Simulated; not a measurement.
# CuNi3: a trial structure relaxed, part 2 of 2

Aim: relax CuNi3 from this start, Cu3Au (L1_2) type (Pm-3m, No. 221), and see where it ends.

DFT PBE, scalar-relativistic, plane waves, PAW. The steps go on from the part before.

## Step 4: Full relaxation

Input file input.yaml:

```yaml
crystal:
  lattice:
    - [3.5444109161, 0.0, 0.0]
    - [0.0, 3.5444109161, 0.0]
    - [0.0, 0.0, 3.5444109161]
  atoms:
    - { symbol: Cu, position: [0.0, 0.0, 0.0] }
    - { symbol: Ni, position: [0.0, 0.5, 0.5], spin: 0.64 }
    - { symbol: Ni, position: [0.5, 0.0, 0.5], spin: 0.64 }
    - { symbol: Ni, position: [0.5, 0.5, 0.0], spin: 0.64 }
basis:
  ecutwfc: 420
kpoints:
  mp_grid: { grid: [14, 14, 14] }
hamiltonian:
  xc: pbe
scf:
  occupations: { method: gaussian, width: 0.1 }
output:
  forces: true
  stress: true
  eigenvalues: true
  populations: true
magnetization:
  spin_polarized: true
relax:
  adjacent_minimum: "off"
  f_tol: 0.01
  max_steps: 80
  cell: { stress_tol: 0.05 }
```

On the command line:

```sh
dft run input.yaml --threads 1 --pin off --max-ram 2560MiB --backend cpu --events-out ev --progress --plain --runs-dir out
```

Standard output, shortened:

```text
Warning: RAYON_NUM_THREADS=1 ignored (pool sized by the plan → 1); use --threads N
[...]
Pseudopotentials: kind: paw
Pseudopotential: Cu, paw, valence charge 19, recommended cutoff 420 eV (normal), Cu.paw
Pseudopotential: Ni, paw, valence charge 18, recommended cutoff 420 eV (normal), Ni.paw
Functional definition: PBE
[...]
Crystal: 4 atoms, lattice volume = 44.528 Å³
Basis set: ecut = 420 eV, 895 PW (Γ), exchange–correlation on 48×48×48 points (8 copies of the dense FFT grid, shifted against one another)
Bands: 45, of which v1, the nominal top of the filled ones, is band 37 counted from 1 (36 counted from 0)
Symmetry: 48 space group operations
Space group: Pm-3m (ITA 221), of the structure as read, at distance tolerance 3.5e-5 Å
Magnetic group: BNS 221.92 (UNI 1594), of the structure as read, at distance tolerance 3.5e-5 Å
k-points: 120 of 2744
[...]
Starting moments: Σ|m| = 1.92 μB on 3 of 4 sites
[...]
--- Relaxed structure (3 steps of the walk, 3 accepted, 1 SCFs on fresh bases) ---
  F+E_penalty+E_count = -24144.20255800 eV   max|allowed force component| = 7.599e-29 eV/Å   (the final SCF, on the basis selected at the relaxed cell)
  cell:  # Å, volume = 44.4473 Å³
    - [3.5422718421493316, 2.7484625248026177e-34, 1.3240768367662246e-34]
    - [2.7484625248026177e-34, 3.5422718421493316, 0.0]
    - [1.3240768367662246e-34, 0.0, 3.5422718421493316]
  atoms:
    - { symbol: Cu, position: [1.0612713982433159e-37, 4.4219641513149044e-38, -3.9797677371634344e-38] }
    - { symbol: Ni, position: [-3.1838141902820975e-37, 0.49999999999999994, 0.49999999999999994] }
    - { symbol: Ni, position: [0.49999999999999994, 4.4219641540948094e-38, 0.49999999999999994] }
    - { symbol: Ni, position: [0.49999999999999994, 0.49999999999999994, -3.9797677365456734e-38] }
--- Löwdin populations: 4 sites ---
  site symbol       q [e]    m [muB]
     0     Cu     18.7282     0.0226
     1     Ni     17.8133     0.5007
     2     Ni     17.8133     0.5007
     3     Ni     17.8133     0.5007
  spilling = 0.011396 (of n_electrons = 73.000000)
```

Wall time 2.3 min (1 thread of Arm Neoverse V1, shared host); peak memory 0.61 GiB.

Relaxation path:

```
step  E - E(step 1) (eV/cell)  largest force component (eV/Å)  pressure (GPa)  volume (Å³)
   1                   0.0000                          0.0000           -0.33        44.53
   2                  -0.0001                          0.0000           -0.16        44.49
   3                  -0.0001                          0.0000            0.00        44.45
   4                  -0.0001                          0.0000            0.00        44.45
```

Step 1 is the start. Step 4 repeats the geometry before it on a plane-wave basis chosen anew for that cell, so its energy need not be comparable with the rows above.

|  | before | after | change |
| --- | --- | --- | --- |
| a (Å) | 3.544 | 3.542 | -0.1 % |
| b (Å) | 3.544 | 3.542 | -0.1 % |
| c (Å) | 3.544 | 3.542 | -0.1 % |
| volume (Å³/atom) | 11.13 | 11.11 | -0.2 % |
| shortest distance (Å) | 2.506 | 2.505 | -0.1 % |
| space group (0.01 Å) | Pm-3m | Pm-3m | same |

Forces and stress were held to the start's 48 operations: a distortion of lower symmetry was not tested.

By site:

| atom | moment in the atom's sphere (μB) | Löwdin electrons |
| --- | --- | --- |
| Cu1 | 0.01 | 18.73 |
| Ni2 | 0.51 | 17.81 |
| Ni3 | 0.51 | 17.81 |
| Ni4 | 0.51 | 17.81 |

The Löwdin counts miss 0.83 of the 73 electrons, which the atomic orbitals do not span, so they are no charges.

## Step 5: Results

The summary covers parts 1 to 2. Changes of volume or cell count from the first structure of part 1.

Formation energies count from the elements, computed with the same settings in runs not shown here.

| quantity | value |
| --- | --- |
| cell | a = 3.542 Å, b = 3.542 Å, c = 3.542 Å, α = 90.00°, β = 90.00°, γ = 90.00° |
| space group | Pm-3m (No. 221) |
| volume | 11.11 Å³/atom |
| gap on the mesh | none (metal) |
| formation energy from the elements | +0.036 eV/atom |
| largest moment | 0.51 μB |

In words: The space group stayed Pm-3m, and from the first guess the volume went from 10.59 to 11.11 Å³/atom. The formation energy of +0.04 eV/atom is positive, so the elements lie lower than this structure; another structure of the compound can lie lower.
